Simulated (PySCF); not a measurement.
# C₃H₆B₂O₂: core binding energies at several levels of theory, part 2 of 4

PySCF 2.14.0. Atoms count from 0. Earlier steps stand in the parts before.

## 5. Core-electron binding energies: PBE0, X2C

What the job is given:

```
{"job": {"kind": "xps", "xc": "PBE0"}, "charge": 0, "multiplicity": 1}
B      2.243401     0.746782    -0.835596
O      0.905121     0.747060    -0.763463
C      0.176517    -0.048965     0.150007
B     -0.787999     0.746099     1.146693
O     -2.028786     0.186442     1.077797
C     -2.004905    -0.808884     0.111828
C     -0.823574    -0.973867    -0.486437
H      2.891597     0.024807    -0.103269
H      2.745339     1.483584    -1.650743
H      0.883242    -0.649276     0.766273
H     -0.563790     1.658074     1.896649
H     -2.948499    -1.335423    -0.034080
H     -0.607541    -1.701502    -1.268978
```

Level: delta-SCF UKS PBE0, pcX-2 on the ionised atom, pcseg-1 elsewhere, spin-free X2C.

What it wrote:

```text
ground state, core basis on atom 0 (B), 159 functions
  cycle   1  E = -317.75379640  |g| = 6.49e-01
  cycle   2  E = -317.62891696  |g| = 1.05e+00
  cycle   3  E = -317.83568844  |g| = 8.27e-02
  cycle   4  E = -317.83679717  |g| = 4.12e-02
  cycle   5  E = -317.83714090  |g| = 1.22e-02
  cycle   6  E = -317.83717315  |g| = 2.93e-03
  cycle   7  E = -317.83717421  |g| = 1.02e-03
  cycle   8  E = -317.83717610  |g| = 3.43e-04
  E(ground) = -317.83710436 Eh
hole in B 1s of atom 0
  cycle   1  E = -310.22225742  |g| = 1.16e+00
  cycle   2  E = -308.65733721  |g| = 1.72e+00
  cycle   3  E = -310.40677744  |g| = 6.11e-01
  cycle   4  E = -310.59655343  |g| = 2.24e-01
  cycle   5  E = -310.61458301  |g| = 1.87e-01
  cycle   6  E = -310.62756460  |g| = 4.04e-02
  cycle   7  E = -310.62844535  |g| = 2.04e-02
  cycle   8  E = -310.62873607  |g| = 1.14e-02
  cycle   9  E = -310.62892434  |g| = 6.00e-03
  cycle  10  E = -310.62909416  |g| = 3.59e-03
  cycle  11  E = -310.62915044  |g| = 2.36e-03
  cycle  12  E = -310.62915608  |g| = 9.59e-04
  cycle  13  E = -310.62915687  |g| = 1.94e-04
  E(ion) = -310.62908662 Eh   <S^2> = 0.8643   hole on atom = 1.000   binding energy = 196.140 eV
ground state, core basis on atom 1 (O), 159 functions
  cycle   1  E = -317.87051110  |g| = 9.17e-02
  cycle   2  E = -317.87029550  |g| = 4.50e-02
  cycle   3  E = -317.87024232  |g| = 4.87e-02
  cycle   4  E = -317.87065709  |g| = 3.11e-03
  cycle   5  E = -317.87065864  |g| = 1.12e-03
  cycle   6  E = -317.87065917  |g| = 1.55e-04
  E(ground) = -317.87038216 Eh
hole in O 1s of atom 1
  cycle   1  E = -297.26132500  |g| = 2.24e+00
  cycle   2  E = -296.79973273  |g| = 2.19e+00
  cycle   3  E = -298.01529712  |g| = 4.25e-01
  cycle   4  E = -298.05152485  |g| = 2.71e-01
  cycle   5  E = -298.08596931  |g| = 7.72e-02
  cycle   6  E = -298.08837526  |g| = 2.42e-02
  cycle   7  E = -298.08862246  |g| = 4.06e-03
  cycle   8  E = -298.08862845  |g| = 2.36e-03
  cycle   9  E = -298.08863080  |g| = 5.88e-04
  cycle  10  E = -298.08863111  |g| = 1.99e-04
  E(ion) = -298.08839180 Eh   <S^2> = 0.7588   hole on atom = 1.000   binding energy = 538.295 eV
ground state, core basis on atom 2 (C), 159 functions
  cycle   1  E = -317.84323881  |g| = 8.34e-02
  cycle   2  E = -317.84209557  |g| = 9.99e-02
  cycle   3  E = -317.84381713  |g| = 2.12e-02
  cycle   4  E = -317.84389593  |g| = 5.05e-03
  cycle   5  E = -317.84390102  |g| = 6.71e-04
  cycle   6  E = -317.84390101  |g| = 2.40e-04
  E(ground) = -317.84387005 Eh
hole in C 1s of atom 2
  cycle   1  E = -306.56355258  |g| = 1.52e+00
  cycle   2  E = -305.62033601  |g| = 2.02e+00
  cycle   3  E = -307.05674176  |g| = 3.82e-01
  cycle   4  E = -307.09218223  |g| = 2.63e-01
  cycle   5  E = -307.12125599  |g| = 6.24e-02
  cycle   6  E = -307.12287560  |g| = 1.34e-02
  cycle   7  E = -307.12295060  |g| = 5.70e-03
  cycle   8  E = -307.12296541  |g| = 1.87e-03
  cycle   9  E = -307.12296955  |g| = 8.29e-04
  cycle  10  E = -307.12296979  |g| = 3.80e-04
  E(ion) = -307.12292886 Eh   <S^2> = 0.7649   hole on atom = 1.000   binding energy = 291.732 eV
ground state, core basis on atom 3 (B), 159 functions
  cycle   1  E = -317.83770122  |g| = 4.92e-02
  cycle   2  E = -317.83766403  |g| = 2.50e-02
  cycle   3  E = -317.83772126  |g| = 1.94e-02
  cycle   4  E = -317.83780710  |g| = 5.04e-03
  cycle   5  E = -317.83781369  |g| = 8.49e-04
  cycle   6  E = -317.83781277  |g| = 1.76e-04
  E(ground) = -317.83781636 Eh
hole in B 1s of atom 3
  cycle   1  E = -310.20490649  |g| = 1.17e+00
  cycle   2  E = -308.38547950  |g| = 1.82e+00
  cycle   3  E = -310.45085098  |g| = 4.97e-01
  cycle   4  E = -310.58185776  |g| = 2.75e-01
  cycle   5  E = -310.60736592  |g| = 1.56e-01
  cycle   6  E = -310.61784056  |g| = 3.06e-02
  cycle   7  E = -310.61849756  |g| = 1.64e-02
  cycle   8  E = -310.61883168  |g| = 1.07e-02
  cycle   9  E = -310.61916505  |g| = 7.58e-03
  cycle  10  E = -310.61950384  |g| = 4.74e-03
  cycle  11  E = -310.61964719  |g| = 1.39e-03
  cycle  12  E = -310.61964945  |g| = 1.02e-03
  cycle  13  E = -310.61965089  |g| = 5.13e-04
  cycle  14  E = -310.61965170  |g| = 2.58e-04
  E(ion) = -310.61967331 Eh   <S^2> = 0.9471   hole on atom = 1.000   binding energy = 196.416 eV
ground state, core basis on atom 4 (O), 159 functions
  cycle   1  E = -317.87049511  |g| = 9.21e-02
  cycle   2  E = -317.87020878  |g| = 4.88e-02
  cycle   3  E = -317.87013611  |g| = 5.21e-02
  cycle   4  E = -317.87064423  |g| = 4.51e-03
  cycle   5  E = -317.87065017  |g| = 8.02e-04
  cycle   6  E = -317.87064916  |g| = 1.87e-04
  E(ground) = -317.87039779 Eh
hole in O 1s of atom 4
  cycle   1  E = -297.24587789  |g| = 2.24e+00
  cycle   2  E = -296.86560600  |g| = 2.15e+00
  cycle   3  E = -297.98715122  |g| = 4.45e-01
  cycle   4  E = -298.00816297  |g| = 3.50e-01
  cycle   5  E = -298.07072223  |g| = 3.67e-02
  cycle   6  E = -298.07116893  |g| = 1.07e-02
  cycle   7  E = -298.07121708  |g| = 4.15e-03
  cycle   8  E = -298.07122329  |g| = 1.62e-03
  cycle   9  E = -298.07122417  |g| = 3.94e-04
  E(ion) = -298.07102801 Eh   <S^2> = 0.7585   hole on atom = 1.000   binding energy = 538.768 eV
ground state, core basis on atom 5 (C), 159 functions
  cycle   1  E = -317.84486389  |g| = 8.54e-02
  cycle   2  E = -317.84370029  |g| = 1.02e-01
  cycle   3  E = -317.84549914  |g| = 2.13e-02
  cycle   4  E = -317.84556187  |g| = 9.78e-03
  cycle   5  E = -317.84558607  |g| = 7.29e-04
  cycle   6  E = -317.84558674  |g| = 1.76e-04
  E(ground) = -317.84559724 Eh
hole in C 1s of atom 5
  cycle   1  E = -306.55164705  |g| = 1.52e+00
  cycle   2  E = -304.33309182  |g| = 2.33e+00
  cycle   3  E = -306.95203369  |g| = 5.27e-01
  cycle   4  E = -307.08056840  |g| = 2.92e-01
  cycle   5  E = -307.11260760  |g| = 1.24e-01
  cycle   6  E = -307.11879957  |g| = 3.49e-02
  cycle   7  E = -307.11925026  |g| = 1.24e-02
  cycle   8  E = -307.11934937  |g| = 4.55e-03
  cycle   9  E = -307.11938493  |g| = 3.42e-03
  cycle  10  E = -307.11941159  |g| = 2.09e-03
  cycle  11  E = -307.11942528  |g| = 7.99e-04
  cycle  12  E = -307.11942674  |g| = 3.41e-04
  E(ion) = -307.11955057 Eh   <S^2> = 0.7926   hole on atom = 1.000   binding energy = 291.871 eV
ground state, core basis on atom 6 (C), 159 functions
  cycle   1  E = -317.84379235  |g| = 6.14e-02
  cycle   2  E = -317.84354641  |g| = 3.86e-02
  cycle   3  E = -317.84360276  |g| = 3.54e-02
  cycle   4  E = -317.84391089  |g| = 3.74e-03
  cycle   5  E = -317.84391240  |g| = 3.83e-04
  E(ground) = -317.84403540 Eh
hole in C 1s of atom 6
  cycle   1  E = -306.60752610  |g| = 1.52e+00
  cycle   2  E = -305.99624867  |g| = 1.80e+00
  cycle   3  E = -307.10329749  |g| = 4.23e-01
  cycle   4  E = -307.14881560  |g| = 2.74e-01
  cycle   5  E = -307.17733687  |g| = 4.97e-02
  cycle   6  E = -307.17825958  |g| = 1.60e-02
  cycle   7  E = -307.17840125  |g| = 4.82e-03
  cycle   8  E = -307.17843300  |g| = 2.53e-03
  cycle   9  E = -307.17844762  |g| = 1.82e-03
  cycle  10  E = -307.17845255  |g| = 8.43e-04
  cycle  11  E = -307.17845327  |g| = 3.51e-04
  E(ion) = -307.17860344 Eh   <S^2> = 0.7773   hole on atom = 1.000   binding energy = 290.221 eV
```

Wall time 69 s (1 thread of Arm Neoverse V2, shared host); peak memory 0.7 GiB.

The holes in one table. −ε is the ground-state orbital energy:

| hole | stands for | environment | ΔSCF (eV) | −ε (eV) | ⟨S²⟩ |
| --- | --- | --- | --- | --- | --- |
| B1s on B0 | B0 | boron bonded to O, 2 H | 196.14 (doubtful) | 185.1 | 0.864 |
| O1s on O1 | O1 | oxygen bonded to C, B | 538.30 | 524.0 | 0.759 |
| C1s on C2 | C2 | allylic sp3 CH bonded to B and O | 291.73 | 280.0 | 0.765 |
| B1s on B3 | B3 | boron bonded to C, O, H, in a 5-membered ring | 196.42 (doubtful) | 185.6 | 0.947 |
| O1s on O4 | O4 | oxygen bonded to C, B, in a 5-membered ring | 538.77 | 524.4 | 0.759 |
| C1s on C5 | C5 | alkene carbon bearing oxygen | 291.87 | 280.3 | 0.793 |
| C1s on C6 | C6 | β carbon of an enol-ether or enamine type C=C | 290.22 | 278.8 | 0.777 |

Doubtful: the ion did not converge, its hole moved, or its ⟨S²⟩ is well above 0.75.

## 6. X-ray photoelectron lines: PBE, X2C

Settings changed since step 5:

```diff
@@ -1,2 +1,2 @@
-{"job": {"kind": "xps", "xc": "PBE0"}, "charge": 0, "multiplicity": 1}
+{"job": {"kind": "xps", "xc": "PBE"}, "charge": 0, "multiplicity": 1}
 B      2.243401     0.746782    -0.835596
```

Method: delta-SCF UKS PBE, pcX-2 on the ionised atom, pcseg-1 elsewhere, spin-free X2C.

What it wrote:

```text
ground state, core basis on atom 0 (B), 159 functions
  cycle   1  E = -317.70626898  |g| = 7.39e-01
  cycle   2  E = -317.24728448  |g| = 1.67e+00
  cycle   3  E = -317.80936085  |g| = 1.99e-01
  cycle   4  E = -317.81775843  |g| = 8.20e-02
  cycle   5  E = -317.81887342  |g| = 3.80e-02
  cycle   6  E = -317.81917305  |g| = 7.39e-03
  cycle   7  E = -317.81918685  |g| = 2.22e-03
  cycle   8  E = -317.81918587  |g| = 4.72e-04
  E(ground) = -317.81910344 Eh
hole in B 1s of atom 0
  cycle   1  E = -310.21730229  |g| = 1.17e+00
  cycle   2  E = -308.12527385  |g| = 2.03e+00
  cycle   3  E = -310.37366089  |g| = 6.71e-01
  cycle   4  E = -310.57317533  |g| = 3.65e-01
  cycle   5  E = -310.57692278  |g| = 3.35e-01
  cycle   6  E = -310.63228660  |g| = 5.61e-02
  cycle   7  E = -310.63381933  |g| = 2.40e-02
  cycle   8  E = -310.63399976  |g| = 1.75e-02
  cycle   9  E = -310.63422154  |g| = 5.23e-03
  cycle  10  E = -310.63424227  |g| = 3.51e-03
  cycle  11  E = -310.63425083  |g| = 2.69e-03
  cycle  12  E = -310.63425562  |g| = 3.85e-04
  E(ion) = -310.63418187 Eh   <S^2> = 0.8919   hole on atom = 1.000   binding energy = 195.512 eV
ground state, core basis on atom 1 (O), 159 functions
  cycle   1  E = -317.85123976  |g| = 1.16e-01
  cycle   2  E = -317.85017033  |g| = 8.48e-02
  cycle   3  E = -317.84968510  |g| = 9.90e-02
  cycle   4  E = -317.85145683  |g| = 1.23e-02
  cycle   5  E = -317.85149102  |g| = 4.16e-03
  cycle   6  E = -317.85149684  |g| = 4.57e-04
  E(ground) = -317.85113882 Eh
hole in O 1s of atom 1
  cycle   1  E = -297.24813450  |g| = 2.25e+00
  cycle   2  E = -295.46130429  |g| = 2.84e+00
  cycle   3  E = -297.69994251  |g| = 8.65e-01
  cycle   4  E = -297.88976485  |g| = 6.13e-01
  cycle   5  E = -298.02833430  |g| = 3.17e-01
  cycle   6  E = -298.07298711  |g| = 9.15e-02
  cycle   7  E = -298.07660186  |g| = 1.43e-02
  cycle   8  E = -298.07668882  |g| = 4.86e-03
  cycle   9  E = -298.07670087  |g| = 1.70e-03
  cycle  10  E = -298.07670213  |g| = 4.31e-04
  E(ion) = -298.07640429 Eh   <S^2> = 0.7573   hole on atom = 1.000   binding energy = 538.098 eV
ground state, core basis on atom 2 (C), 159 functions
  cycle   1  E = -317.82432276  |g| = 9.85e-02
  cycle   2  E = -317.82070720  |g| = 1.55e-01
  cycle   3  E = -317.82485496  |g| = 3.94e-02
  cycle   4  E = -317.82511096  |g| = 1.39e-02
  cycle   5  E = -317.82515711  |g| = 1.64e-03
  cycle   6  E = -317.82515832  |g| = 8.94e-04
  cycle   7  E = -317.82515841  |g| = 1.43e-04
  E(ground) = -317.82511401 Eh
hole in C 1s of atom 2
  cycle   1  E = -306.55790148  |g| = 1.53e+00
  cycle   2  E = -303.96532134  |g| = 2.79e+00
  cycle   3  E = -306.85262848  |g| = 7.62e-01
  cycle   4  E = -306.94155754  |g| = 6.58e-01
  cycle   5  E = -307.10709315  |g| = 1.59e-01
  cycle   6  E = -307.11462107  |g| = 1.08e-01
  cycle   7  E = -307.11972793  |g| = 2.40e-02
  cycle   8  E = -307.11998912  |g| = 4.43e-03
  cycle   9  E = -307.11999988  |g| = 1.06e-03
  cycle  10  E = -307.12000100  |g| = 5.35e-04
  cycle  11  E = -307.12000065  |g| = 3.14e-04
  E(ion) = -307.11994622 Eh   <S^2> = 0.7622   hole on atom = 1.000   binding energy = 291.302 eV
ground state, core basis on atom 3 (B), 159 functions
  cycle   1  E = -317.81966720  |g| = 6.01e-02
  cycle   2  E = -317.81943150  |g| = 3.88e-02
  cycle   3  E = -317.81939116  |g| = 4.02e-02
  cycle   4  E = -317.81975823  |g| = 1.33e-02
  cycle   5  E = -317.81980084  |g| = 3.16e-03
  cycle   6  E = -317.81980317  |g| = 6.45e-04
  cycle   7  E = -317.81980192  |g| = 1.46e-04
  E(ground) = -317.81980840 Eh
hole in B 1s of atom 3
  cycle   1  E = -310.19905930  |g| = 1.18e+00
  cycle   2  E = -307.75188633  |g| = 2.17e+00
  cycle   3  E = -310.41916552  |g| = 5.51e-01
  cycle   4  E = -310.50318877  |g| = 5.15e-01
  cycle   5  E = -310.59772424  |g| = 2.27e-01
  cycle   6  E = -310.62088499  |g| = 4.50e-02
  cycle   7  E = -310.62197907  |g| = 2.01e-02
  cycle   8  E = -310.62221177  |g| = 8.68e-03
  cycle   9  E = -310.62226020  |g| = 8.45e-03
  cycle  10  E = -310.62231922  |g| = 3.24e-03
  cycle  11  E = -310.62233704  |g| = 9.57e-04
  cycle  12  E = -310.62233708  |g| = 7.23e-04
  cycle  13  E = -310.62233681  |g| = 1.92e-04
  E(ion) = -310.62236567 Eh   <S^2> = 0.9142   hole on atom = 1.000   binding energy = 195.852 eV
ground state, core basis on atom 4 (O), 159 functions
  cycle   1  E = -317.85115177  |g| = 1.16e-01
  cycle   2  E = -317.84982362  |g| = 9.07e-02
  cycle   3  E = -317.84911461  |g| = 1.06e-01
  cycle   4  E = -317.85132147  |g| = 1.82e-02
  cycle   5  E = -317.85140701  |g| = 2.36e-03
  cycle   6  E = -317.85140776  |g| = 6.41e-04
  cycle   7  E = -317.85140817  |g| = 2.70e-04
  E(ground) = -317.85108606 Eh
hole in O 1s of atom 4
  cycle   1  E = -297.23310997  |g| = 2.25e+00
  cycle   2  E = -293.76500566  |g| = 3.14e+00
  cycle   3  E = -295.41578718  |g| = 1.61e+00
  cycle   4  E = -296.00505263  |g| = 1.49e+00
  cycle   5  E = -298.00315862  |g| = 3.19e-01
  cycle   6  E = -298.01274027  |g| = 2.93e-01
  cycle   7  E = -298.05584851  |g| = 9.07e-02
  cycle   8  E = -298.05991169  |g| = 1.91e-02
  cycle   9  E = -298.06005155  |g| = 8.03e-03
  cycle  10  E = -298.06008372  |g| = 6.09e-03
  cycle  11  E = -298.06010099  |g| = 1.38e-03
  cycle  12  E = -298.06010202  |g| = 5.53e-04
  cycle  13  E = -298.06010236  |g| = 1.87e-04
  E(ion) = -298.05986108 Eh   <S^2> = 0.7570   hole on atom = 1.000   binding energy = 538.547 eV
ground state, core basis on atom 5 (C), 159 functions
  cycle   1  E = -317.82594820  |g| = 9.97e-02
  cycle   2  E = -317.82243056  |g| = 1.55e-01
  cycle   3  E = -317.82654189  |g| = 3.85e-02
  cycle   4  E = -317.82667432  |g| = 2.42e-02
  cycle   5  E = -317.82682661  |g| = 2.94e-03
  cycle   6  E = -317.82682850  |g| = 5.42e-04
  cycle   7  E = -317.82682868  |g| = 1.92e-04
  E(ground) = -317.82683767 Eh
hole in C 1s of atom 5
  cycle   1  E = -306.54864413  |g| = 1.53e+00
  cycle   2  E = -302.04921411  |g| = 3.12e+00
  cycle   3  E = -306.65443096  |g| = 9.60e-01
  cycle   4  E = -306.95802033  |g| = 6.49e-01
  cycle   5  E = -307.08777879  |g| = 2.27e-01
  cycle   6  E = -307.10904649  |g| = 1.22e-01
  cycle   7  E = -307.11561907  |g| = 4.37e-02
  cycle   8  E = -307.11653816  |g| = 1.04e-02
  cycle   9  E = -307.11657819  |g| = 3.88e-03
  cycle  10  E = -307.11658567  |g| = 1.10e-03
  cycle  11  E = -307.11658700  |g| = 7.06e-04
  cycle  12  E = -307.11658807  |g| = 3.11e-04
  E(ion) = -307.11673640 Eh   <S^2> = 0.7751   hole on atom = 1.000   binding energy = 291.437 eV
ground state, core basis on atom 6 (C), 159 functions
  cycle   1  E = -317.82509059  |g| = 7.61e-02
  cycle   2  E = -317.82402005  |g| = 6.93e-02
  cycle   3  E = -317.82384456  |g| = 7.33e-02
  cycle   4  E = -317.82524023  |g| = 1.08e-02
  cycle   5  E = -317.82526201  |g| = 1.39e-03
  cycle   6  E = -317.82526197  |g| = 4.40e-04
  E(ground) = -317.82540407 Eh
hole in C 1s of atom 6
  cycle   1  E = -306.60112413  |g| = 1.53e+00
  cycle   2  E = -303.80231256  |g| = 2.49e+00
  cycle   3  E = -306.77995136  |g| = 7.66e-01
  cycle   4  E = -307.06438131  |g| = 4.83e-01
  cycle   5  E = -307.14824975  |g| = 2.24e-01
  cycle   6  E = -307.16878589  |g| = 9.65e-02
  cycle   7  E = -307.17237228  |g| = 2.67e-02
  cycle   8  E = -307.17266928  |g| = 7.85e-03
  cycle   9  E = -307.17269814  |g| = 2.72e-03
  cycle  10  E = -307.17270261  |g| = 7.08e-04
  cycle  11  E = -307.17270223  |g| = 3.17e-04
  E(ion) = -307.17287360 Eh   <S^2> = 0.7685   hole on atom = 1.000   binding energy = 289.870 eV
```

Run time: 36 s. Hardware: 1 thread of Arm Neoverse V2, shared host; peak memory 0.58 GiB.

Binding energies by hole, beside the orbital energy of the ground state; the difference holds orbital relaxation and, for a density functional, its self-interaction error:

| hole | stands for | environment | ΔSCF (eV) | −ε (eV) | ⟨S²⟩ |
| --- | --- | --- | --- | --- | --- |
| B1s on B0 | B0 | boron bonded to O, 2 H | 195.51 (doubtful) | 177.5 | 0.892 |
| O1s on O1 | O1 | oxygen bonded to C, B | 538.10 | 511.6 | 0.757 |
| C1s on C2 | C2 | allylic sp3 CH bonded to B and O | 291.30 | 270.7 | 0.762 |
| B1s on B3 | B3 | boron bonded to C, O, H, in a 5-membered ring | 195.85 (doubtful) | 178.0 | 0.914 |
| O1s on O4 | O4 | oxygen bonded to C, B, in a 5-membered ring | 538.55 | 512.0 | 0.757 |
| C1s on C5 | C5 | alkene carbon bearing oxygen | 291.44 | 271.0 | 0.775 |
| C1s on C6 | C6 | β carbon of an enol-ether or enamine type C=C | 289.87 | 269.5 | 0.768 |

Doubtful: the ion did not converge, its hole moved, or its ⟨S²⟩ is well above 0.75.

(Continued in part 3 of 4.)
